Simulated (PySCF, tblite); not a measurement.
**CH₆B₃F₂N₃O: geometry, infrared bands and NMR shifts**

Aim: predict the infrared bands and NMR shifts of CH₆B₃F₂N₃O (`FC(F)OB1NBNBN1`).

Programs: tblite 0.8.0 and PySCF 2.14.0, with density-fitted response routines of our own. Each step states its level of theory. These are calculated values for one molecule in the gas phase, unless marked as measured. Atoms count from 0, in the outputs and in this text.

## (1) The starting structure

16 atoms, charge 0, multiplicity 1; geometry from: force field or distance geometry start.

Bonds of the start (Å): F0–C1 1.37, C1–F2 1.39, C1–O3 1.41, O3–B4 1.48, B4–N5 1.53, N5–B6 1.53, B6–N7 1.54, N7–B8 1.52, B8–N9 1.53, N9–B4 1.53, C1–H10 1.12, N5–H11 1.04, B6–H12 1.18, N7–H13 1.05, B8–H14 1.18, N9–H15 1.04.

## (2) Relaxing the molecule with GFN2-xTB

The job: settings as JSON, then the geometry in Å.

```
{"job": {"kind": "relax", "xc": "GFN2-xTB", "basis": "xTB"}, "charge": 0, "multiplicity": 1}
F     -3.828400     0.275800     0.155500
C     -2.500400    -0.043000     0.197100
F     -2.363700    -1.418100     0.011800
O     -1.824000     0.670700    -0.817100
B     -0.370600     0.489700    -0.632200
N      0.347800    -0.654500    -1.355600
B      1.251500    -1.324200    -0.317400
N      2.172100    -0.479900     0.581200
B      1.319100     0.650100     1.144000
N      0.417400     1.481000     0.221700
H     -2.130000     0.220500     1.223400
H      0.985400    -0.216000    -2.052700
H      1.236500    -2.501500    -0.192200
H      2.873900    -0.042700    -0.058300
H      1.348000     0.906400     2.299500
H      1.057800     1.994400    -0.420100
```

Run with:

```bash
$ OMP_NUM_THREADS=1 python probes_run.py task.json out
```

This one command runs all jobs of the session in turn.

Output:

```text
step      E/eV     max force
  0    -850.44131    3.120
  1    -850.85247    1.709
  2    -851.12970    1.180
  3    -851.16999    0.445
  4    -851.21935    0.534
  5    -851.26407    0.913
  6    -851.32032    0.938
  7    -851.39836    0.768
  8    -851.50849    1.085
  9    -851.65155    1.751
 10    -851.90446    2.156
 11    -852.33359    1.852
 12    -852.65506    1.208
 13    -852.67623    3.553
 14    -853.21717    1.748
 15    -853.55600    1.367
 16    -853.94048    1.786
 17    -854.08853    2.347
 18    -854.26859    0.962
 19    -854.39669    0.730
 20    -854.54964    0.992
 21    -854.67392    1.194
 22    -854.84471    1.013
 23    -854.98538    1.037
 24    -855.07008    0.962
 25    -855.17490    1.075
 26    -855.24688    0.755
 27    -855.29861    0.524
 28    -855.33041    0.601
 29    -855.38361    0.648
 30    -855.43186    0.541
 31    -855.45744    0.320
 32    -855.46714    0.205
 33    -855.47223    0.257
 34    -855.47800    0.273
 35    -855.48420    0.199
 36    -855.49030    0.184
 37    -855.49581    0.227
 38    -855.50343    0.250
 39    -855.51492    0.333
 40    -855.52999    0.366
 41    -855.54525    0.346
 42    -855.56031    0.295
 43    -855.57713    0.346
 44    -855.59482    0.368
 45    -855.61174    0.301
 46    -855.62506    0.350
 47    -855.63352    0.292
 48    -855.63977    0.213
 49    -855.64509    0.198
 50    -855.65177    0.237
 51    -855.65585    0.235
 52    -855.66191    0.222
 53    -855.66863    0.194
 54    -855.67548    0.177
 55    -855.68171    0.165
 56    -855.68598    0.141
 57    -855.68909    0.144
 58    -855.69194    0.147
 59    -855.69551    0.176
 60    -855.69877    0.177
 61    -855.70173    0.150
 62    -855.70439    0.156
 63    -855.70652    0.157
 64    -855.70820    0.159
 65    -855.70952    0.087
 66    -855.71061    0.065
 67    -855.71128    0.060
 68    -855.71176    0.044
 69    -855.71216    0.051
 70    -855.71253    0.051
 71    -855.71304    0.057
 72    -855.71378    0.072
 73    -855.71483    0.093
 74    -855.71614    0.103
 75    -855.71772    0.126
 76    -855.71997    0.177
 77    -855.72401    0.286
 78    -855.73090    0.502
 79    -855.74131    0.513
 80    -855.75778    0.618
 81    -855.73697    1.166
 82    -855.77662    0.314
 83    -855.78074    0.144
 84    -855.78633    0.138
 85    -855.79414    0.322
 86    -855.80009    0.190
 87    -855.80663    0.133
 88    -855.81361    0.231
 89    -855.81777    0.185
 90    -855.82249    0.168
 91    -855.82661    0.236
 92    -855.83050    0.189
 93    -855.83433    0.264
 94    -855.83902    0.196
 95    -855.84533    0.191
 96    -855.84873    0.190
 97    -855.85137    0.201
 98    -855.85323    0.085
 99    -855.85436    0.097
100    -855.85569    0.085
101    -855.85716    0.077
102    -855.85797    0.050
103    -855.85845    0.046
104    -855.85881    0.041
105    -855.85899    0.021
106    -855.85907    0.018
107    -855.85912    0.016
108    -855.85916    0.018
109    -855.85921    0.018
110    -855.85925    0.015
111    -855.85928    0.016
112    -855.85931    0.016
113    -855.85936    0.015
114    -855.85940    0.013
115    -855.85944    0.017
116    -855.85949    0.017
117    -855.85955    0.017
118    -855.85964    0.026
119    -855.85976    0.029
120    -855.85993    0.047
121    -855.86012    0.036
122    -855.86030    0.029
123    -855.86047    0.031
124    -855.86067    0.052
125    -855.86095    0.073
126    -855.86143    0.077
127    -855.86206    0.083
128    -855.86289    0.084
129    -855.86323    0.094
130    -855.86396    0.048
131    -855.86445    0.055
132    -855.86512    0.165
133    -855.86638    0.076
134    -855.86758    0.079
135    -855.85507    0.757
136    -855.86985    0.117
137    -855.87132    0.087
138    -855.86608    0.565
139    -855.87504    0.066
140    -855.87736    0.083
141    -855.87248    0.647
142    -855.88194    0.096
143    -855.88421    0.113
144    -855.88291    0.523
145    -855.88880    0.095
146    -855.89027    0.105
147    -855.89270    0.271
148    -855.89445    0.142
149    -855.89711    0.106
150    -855.90093    0.072
151    -855.90288    0.170
152    -855.90391    0.084
153    -855.90468    0.060
154    -855.90557    0.104
155    -855.90594    0.112
156    -855.90660    0.105
157    -855.90706    0.088
158    -855.90749    0.068
159    -855.90790    0.054
160    -855.90846    0.063
161    -855.90920    0.068
162    -855.91007    0.055
163    -855.91101    0.070
164    -855.91181    0.068
165    -855.91181    0.173
166    -855.91280    0.056
167    -855.91314    0.043
168    -855.91396    0.056
169    -855.91432    0.054
170    -855.91470    0.042
171    -855.91495    0.033
172    -855.91507    0.022
173    -855.91515    0.018
174    -855.91519    0.019
175    -855.91521    0.007
```

The steps of the relaxation: (not every step is listed)

| step | energy from step 0 (eV) | largest force (eV/Å) |
| --- | --- | --- |
| 0 | 0.0000 | 3.1201 |
| 1 | -0.4112 | 1.7091 |
| 2 | -0.6884 | 1.1804 |
| 3 | -0.7287 | 0.4454 |
| 4 | -0.7780 | 0.5335 |
| 5 | -0.8228 | 0.9129 |
| 6 | -0.8790 | 0.9384 |
| 7 | -0.9570 | 0.7678 |
| 8 | -1.0672 | 1.0848 |
| 24 | -4.6288 | 0.9617 |
| 40 | -5.0887 | 0.3660 |
| 56 | -5.2447 | 0.1414 |
| 72 | -5.2725 | 0.0724 |
| 88 | -5.3723 | 0.2305 |
| 104 | -5.4175 | 0.0412 |
| 120 | -5.4186 | 0.0470 |
| 136 | -5.4285 | 0.1165 |
| 152 | -5.4626 | 0.0837 |
| 168 | -5.4726 | 0.0557 |
| 170 | -5.4734 | 0.0417 |
| 171 | -5.4736 | 0.0325 |
| 172 | -5.4738 | 0.0220 |
| 173 | -5.4738 | 0.0185 |
| 174 | -5.4739 | 0.0185 |
| 175 | -5.4739 | 0.0072 |

Distances of close pairs at the start and the end, largest changes first:

```
 bond  before (Å)  after (Å)  change (Å)
B6–N7       1.539      1.418      -0.121
B4–N5       1.533      1.414      -0.119
N5–B6       1.531      1.418      -0.113
B8–N9       1.534      1.422      -0.112
B4–N9       1.527      1.417      -0.110
N7–B8       1.524      1.415      -0.109
C1–O3       1.413      1.326      -0.087
O3–B4       1.476      1.402      -0.074
```

The final coordinates are the input of the step that follows.

## (3) Vibrational analysis with GFN2-xTB

The job: settings as JSON, then the geometry in Å.

```
{"job": {"kind": "ir", "xc": "GFN2-xTB", "basis": "xTB"}, "charge": 0, "multiplicity": 1}
F     -2.616874     1.599613    -0.149450
C     -2.717625     0.255067     0.078738
F     -3.903194    -0.104150    -0.455606
O     -1.749620    -0.441917    -0.500545
B     -0.382702    -0.254141    -0.251357
N      0.508185    -1.156043    -0.877618
B      1.912365    -1.081293    -0.696495
N      2.389552    -0.055080     0.157685
B      1.550293     0.882079     0.805538
N      0.150855     0.756198     0.586842
H     -2.798687     0.131088     1.178273
H      0.113851    -1.865553    -1.474756
H      2.637004    -1.834377    -1.224708
H      3.384711     0.018120     0.303692
H      1.977097     1.724600     1.498149
H     -0.462810     1.434732     1.010208
```

Output:

```text
mode    cm-1     km/mol
  1      41.8      2.20
  2      65.9      1.32
  3     110.5      1.07
  4     154.4      2.76
  5     267.2      0.18
  6     289.9      5.71
  7     320.5      0.99
  8     345.6      1.05
  9     467.5     13.15
 10     503.5      0.70
 11     540.6      2.90
 12     568.4     42.30
 13     615.6     33.50
 14     664.5     23.92
 15     696.1      1.19
 16     727.9     42.08
 17     753.1     19.97
 18     797.7      0.40
 19     819.7    254.91
 20     824.5    112.66
 21     940.0     11.70
 22     953.5    250.55
 23     987.4      1.57
 24    1039.2    299.59
 25    1055.0      7.94
 26    1065.6     20.94
 27    1096.4     17.40
 28    1192.8    203.81
 29    1210.3    502.50
 30    1241.1     12.91
 31    1277.2     44.25
 32    1297.5    104.18
 33    1310.1      9.87
 34    1319.5      2.90
 35    1400.1    834.00
 36    1421.8    595.93
 37    2621.4    268.47
 38    2626.2    101.82
 39    2818.9     80.57
 40    3466.5      0.17
 41    3475.4      0.07
 42    3480.7      0.64
```

Which atoms move in the most intense modes:

| cm⁻¹ | km/mol | atoms |
| --- | --- | --- |
| 820 | 254.9 | H12 18 %, H13 17 %, H14 13 %, N7 11 % |
| 954 | 250.6 | C1 61 %, F0 29 % |
| 1039 | 299.6 | C1 49 %, F2 25 % |
| 1193 | 203.8 | H15 17 %, O3 13 %, N9 12 %, N7 11 % |
| 1210 | 502.5 | O3 35 %, C1 29 % |
| 1400 | 834.0 | N9 24 %, B6 20 %, N5 15 %, B4 12 % |
| 1422 | 595.9 | B4 29 %, N7 22 %, N5 17 %, B8 14 % |
| 2621 | 268.5 | H14 59 %, H12 33 % |

## (4) Nuclear shieldings: PBE0/pcSseg-1

The job, as its differences from that of step 3:

```diff
@@ -1,2 +1,2 @@
-{"job": {"kind": "ir", "xc": "GFN2-xTB", "basis": "xTB"}, "charge": 0, "multiplicity": 1}
+{"job": {"kind": "nmr", "xc": "PBE0", "basis": "pcSseg-1"}, "charge": 0, "multiplicity": 1}
 F     -2.616874     1.599613    -0.149450
```

Level: GIAO PBE0/pcSseg-1 NMR shielding, non-relativistic, gas phase.

Output:

```text
coarse grid: 14512 points
cycle   1  E = -554.8471662428  dE =  1.747e+00  |g| = 9.930e-01  |ddm| = 3.510e+00
cycle   2  E = -554.7163828736  dE =  1.308e-01  |g| = 1.357e+00  |ddm| = 1.240e+00
cycle   3  E = -555.0242439020  dE = -3.079e-01  |g| = 5.288e-02  |ddm| = 7.254e-01
cycle   4  E = -555.0245987025  dE = -3.548e-04  |g| = 3.512e-02  |ddm| = 5.395e-02
cycle   5  E = -555.0248308191  dE = -2.321e-04  |g| = 8.330e-03  |ddm| = 2.347e-02
cycle   6  E = -555.0248438325  dE = -1.301e-05  |g| = 2.346e-03  |ddm| = 6.261e-03
cycle   7  E = -555.0248450813  dE = -1.249e-06  |g| = 4.480e-04  |ddm| = 1.862e-03
final grid: 144456 points
cycle   8  E = -555.0933551110  dE = -5.368e-05  |g| = 1.151e-02  |ddm| = 2.451e-02
cycle   9  E = -555.0933315296  dE =  2.358e-05  |g| = 1.620e-02  |ddm| = 1.550e-02
cycle  10  E = -555.0933809416  dE = -4.941e-05  |g| = 8.851e-04  |ddm| = 8.819e-03
cycle  11  E = -555.0933810749  dE = -1.334e-07  |g| = 4.209e-04  |ddm| = 8.334e-04
cycle  12  E = -555.0933811027  dE = -2.777e-08  |g| = 1.053e-04  |ddm| = 2.583e-04
cycle  13  E = -555.0933811044  dE = -1.733e-09  |g| = 2.156e-05  |ddm| = 6.919e-05
cycle  14  E = -555.0933811045  dE = -7.981e-11  |g| = 5.479e-06  |ddm| = 1.645e-05
converged SCF energy = -555.0933811045

GIAO shielding tensors (ppm)
atom      isotropic    diamagn.    paramagn.     s11        s22        s33       span
  0 F      253.454     475.487    -222.033    162.778    248.207    349.377    186.598
  1 C       65.462     237.728    -172.266     44.221     71.712     80.454     36.233
  2 F      265.085     466.530    -201.446    166.934    278.144    350.176    183.242
  3 O      178.689     396.348    -217.658    150.015    165.587    220.466     70.451
  4 B       79.620     198.228    -118.608     56.422     84.231     98.207     41.786
  5 N      141.664     325.924    -184.259     35.240    163.117    226.636    191.396
  6 B       72.603     195.987    -123.385     45.368     57.267    115.174     69.807
  7 N      126.082     323.124    -197.042    -15.031    155.169    238.109    253.139
  8 B       72.680     196.404    -123.724     45.218     57.677    115.144     69.926
  9 N      145.899     327.457    -181.558     40.971    161.805    234.920    193.949
 10 H       24.842      27.848      -3.005     21.907     23.978     28.642      6.736
 11 H       26.420      32.014      -5.594     21.115     26.860     31.284     10.169
 12 H       26.965      29.013      -2.047     24.249     27.233     29.414      5.165
 13 H       25.923      28.641      -2.718     21.683     25.339     30.746      9.062
 14 H       26.981      29.952      -2.972     24.209     27.393     29.340      5.131
 15 H       26.461      34.128      -7.667     20.010     28.089     31.283     11.273
```

Wall time 56 s (1 thread of Arm Neoverse V2, shared host); peak memory 0.85 GiB.

Shifts follow as δ = σ(reference) − σ, with reference shieldings (ppm) from runs at the same level and on the same kind of geometry: 1H TMS 31.72, 13C TMS 186.9, 19F CFCl3 170.9, 15N NH3 267.7, 17O H2O 336.1, 11B BF3·OEt2 100.1. The references are single molecules in the gas phase, so shifts against H2O, NH3, PH3, H3PO4 or CFCl3 are not on the usual liquid scales and can be off by tens of ppm. Atoms listed in one row are averaged.

```
   atoms                                                 environment  σ (ppm)  δ (ppm)  δ scaled to CDCl3
      C1                                  sp3 CH bonded to 2 F and O     65.5    121.5              116.6
     H10                   hydrogen on an sp3 CH bonded to 2 F and O    24.84     6.87               6.59
     H13  hydrogen on a nitrogen bonded to 2 B, in a 6-membered ring    25.92     5.79                  –
H11, H15  hydrogen on a nitrogen bonded to 2 B, in a 6-membered ring    26.44     5.28                  –
H12, H14     hydrogen on a boron bonded to 2 N, in a 6-membered ring    26.97     4.74                  –
  F0, F2                                     fluorine of a CF2 group    259.3    -88.3                  –
      O3                                       oxygen bonded to C, B    178.7    157.4                  –
  B6, B8                boron bonded to 2 N, H, in a 6-membered ring     72.6     27.4                  –
      B4                boron bonded to 2 N, O, in a 6-membered ring     79.6     20.4                  –
      N7             nitrogen bonded to 2 B, H, in a 6-membered ring    126.1    141.6                  –
  N5, N9             nitrogen bonded to 2 B, H, in a 6-membered ring    143.8    123.9                  –
```

The scaled column applies a straight-line fit of computed shieldings to shifts measured in CDCl3, and one for carbons that bear F (root-mean-square error 0.16 ppm for H, 1.9 ppm for C).

The run also stored atomic charges by several schemes (e):

```csv
atoms,Mulliken,IAO,Hirshfeld,ESP fit
"F0, F2",-0.30,-0.31,-0.11,-0.22
C1,0.70,0.61,0.21,0.53
O3,-0.48,-0.39,-0.18,-0.51
B4,0.57,0.45,0.25,0.98
"N5, N9",-0.54,-0.48,-0.23,-0.89
"B6, B8",0.33,0.19,0.16,0.61
N7,-0.53,-0.46,-0.22,-0.80
```

Mayer bond orders: F0–C1 0.93, C1–F2 1.01, C1–O3 1.04, O3–B4 1.00, B4–N5 1.15, N5–B6 1.17, B6–N7 1.16, N7–B8 1.18, B8–N9 1.15, N9–B4 1.14.

Ring of atoms B4, N5, B6, N7, B8, N9: NICS(0) -3.3, NICS(1) -3.1, NICS(1)zz -4.7 ppm (means of both faces).

Orbitals, density, ELF and potential are computed afterwards from the orbital file.

Frontier orbitals at PBE0/pcSseg-1, with the share of their density that lies nearest to each atom:

```
orbital  energy (eV)                                                                  lies on
   HOMO        -8.21                                                 N7 38 %; N5 22 %; O3 9 %
   LUMO         0.19  B6, B8 about 27 % each; H12, H14 about 10 % each; N5, N9 about 7 % each
```

ELF in a plane through or near 14 of the atoms.

Values, 10 rows by 14 columns:
```
0.00 0.00 0.00 0.00 0.00 0.00 0.00 0.00 0.00 0.00 0.00 0.00 0.00 0.00
0.00 0.00 0.00 0.00 0.01 0.21 0.01 0.00 0.00 0.00 0.00 0.00 0.00 0.00
0.00 0.00 0.00 0.01 0.96 1.00 0.52 0.01 0.06 0.00 0.00 0.00 0.00 0.00
0.00 0.00 0.00 0.02 0.14 0.78 0.35 0.84 0.92 0.01 0.08 0.00 0.00 0.00
0.00 0.00 0.34 0.99 0.73 0.64 0.85 0.19 0.12 0.11 0.21 0.01 0.00 0.00
0.00 0.00 0.00 0.19 0.77 0.52 0.24 0.73 0.79 0.83 0.34 0.83 0.34 0.00
0.00 0.00 0.04 0.92 0.92 0.33 0.47 0.60 0.77 0.84 0.43 0.83 0.18 0.00
0.00 0.00 0.04 1.00 1.00 0.05 0.99 0.88 0.05 0.23 0.01 0.04 0.00 0.00
0.00 0.00 0.00 0.03 0.12 0.00 0.36 0.13 0.00 0.00 0.00 0.00 0.00 0.00
0.00 0.00 0.00 0.00 0.00 0.00 0.00 0.00 0.00 0.00 0.00 0.00 0.00 0.00
```
The map spans 12.9 Å across and 10.2 Å up, centred on the molecule. Atoms in the plane (x, y in Å): C1 (2.7, -0.1), F2 (3.8, -0.9), O3 (1.7, -0.9), B4 (0.3, -0.4), N5 (-0.7, -1.4), B6 (-2.1, -1.0), N7 (-2.4, 0.4), B8 (-1.4, 1.4), N9 (0.0, 1.0), H11 (-0.4, -2.3), H12 (-2.9, -1.8), H13 (-3.3, 0.6), H14 (-1.7, 2.5), H15 (0.7, 1.7).

log10 of the density (e/Å³) in the same plane.

Ten even steps from '0' (-4.0) to '9' (2.2):
```
0000000000000000000000000000
0000000001110000000000000000
0000000112221100000000000000
0000001233443211000000000000
0000001245554333210000000000
0000002346664444322211000000
0000123345665566533333100000
0000234556786776544544210000
0001246666666876445554321000
0001246677655666556665443100
0000234566655686666866654200
0001234569666666797667764300
0001235567679765676557754200
0001235665567654555445443100
0001234554456653333222221000
0000123443345543221100000000
0000012222223321000000000000
0000000010000000000000000000
0000000000000000000000000000
0000000000000000000000000000
```
The map spans 12.9 Å across and 10.2 Å up, centred on the molecule. Atoms in the plane (x, y in Å): C1 (2.7, -0.1), F2 (3.8, -0.9), O3 (1.7, -0.9), B4 (0.3, -0.4), N5 (-0.7, -1.4), B6 (-2.1, -1.0), N7 (-2.4, 0.4), B8 (-1.4, 1.4), N9 (0.0, 1.0), H11 (-0.4, -2.3), H12 (-2.9, -1.8), H13 (-3.3, 0.6), H14 (-1.7, 2.5), H15 (0.7, 1.7).

On the surface of density 0.002 e/bohr³ the electrostatic potential runs from -0.91 V near F2 to 1.76 V near H15.

## (5) Summary of results

```
                                                                    quantity                       value
                                   strongest single infrared mode (GFN2-xTB)       1400 cm⁻¹, 834 km/mol
                                                zero-point energy (GFN2-xTB)               67.0 kcal/mol
                                      13C shifts against TMS (PBE0/pcSseg-1)                   121.5 ppm
      1H shifts against TMS (PBE0/pcSseg-1, means over atoms taken as alike)  6.87, 5.79, 5.28, 4.74 ppm
   19F shifts against CFCl3 (PBE0/pcSseg-1, means over atoms taken as alike)                   -88.3 ppm
                                      17O shifts against H2O (PBE0/pcSseg-1)                   157.4 ppm
11B shifts against BF3·OEt2 (PBE0/pcSseg-1, means over atoms taken as alike)              27.4, 20.4 ppm
     15N shifts against NH3 (PBE0/pcSseg-1, means over atoms taken as alike)            141.6, 123.9 ppm
                                       surface potential, least and greatest          -0.91 V and 1.76 V
```

Relaxing lowered the energy by 5.474 eV in 175 steps; the close pair that moved most is B6–N7, from 1.539 to 1.418 Å. No mode is imaginary among the 42: a minimum at this level. The strongest single mode, at 1400 cm⁻¹, is spread over several atoms, N9, B6, N5, B4 among them. Unscaled tight-binding wavenumbers are off by several per cent, some by more. Its intensities can rank the bands wrongly. The most deshielded hydrogen is H10 (hydrogen on an sp3 CH bonded to 2 F and O), at 6.87 ppm: its carbon carries F and O, which withdraws density. At PBE0/pcSseg-1: The largest span, 253 ppm, is at N7, where the paramagnetic term is -197 ppm.
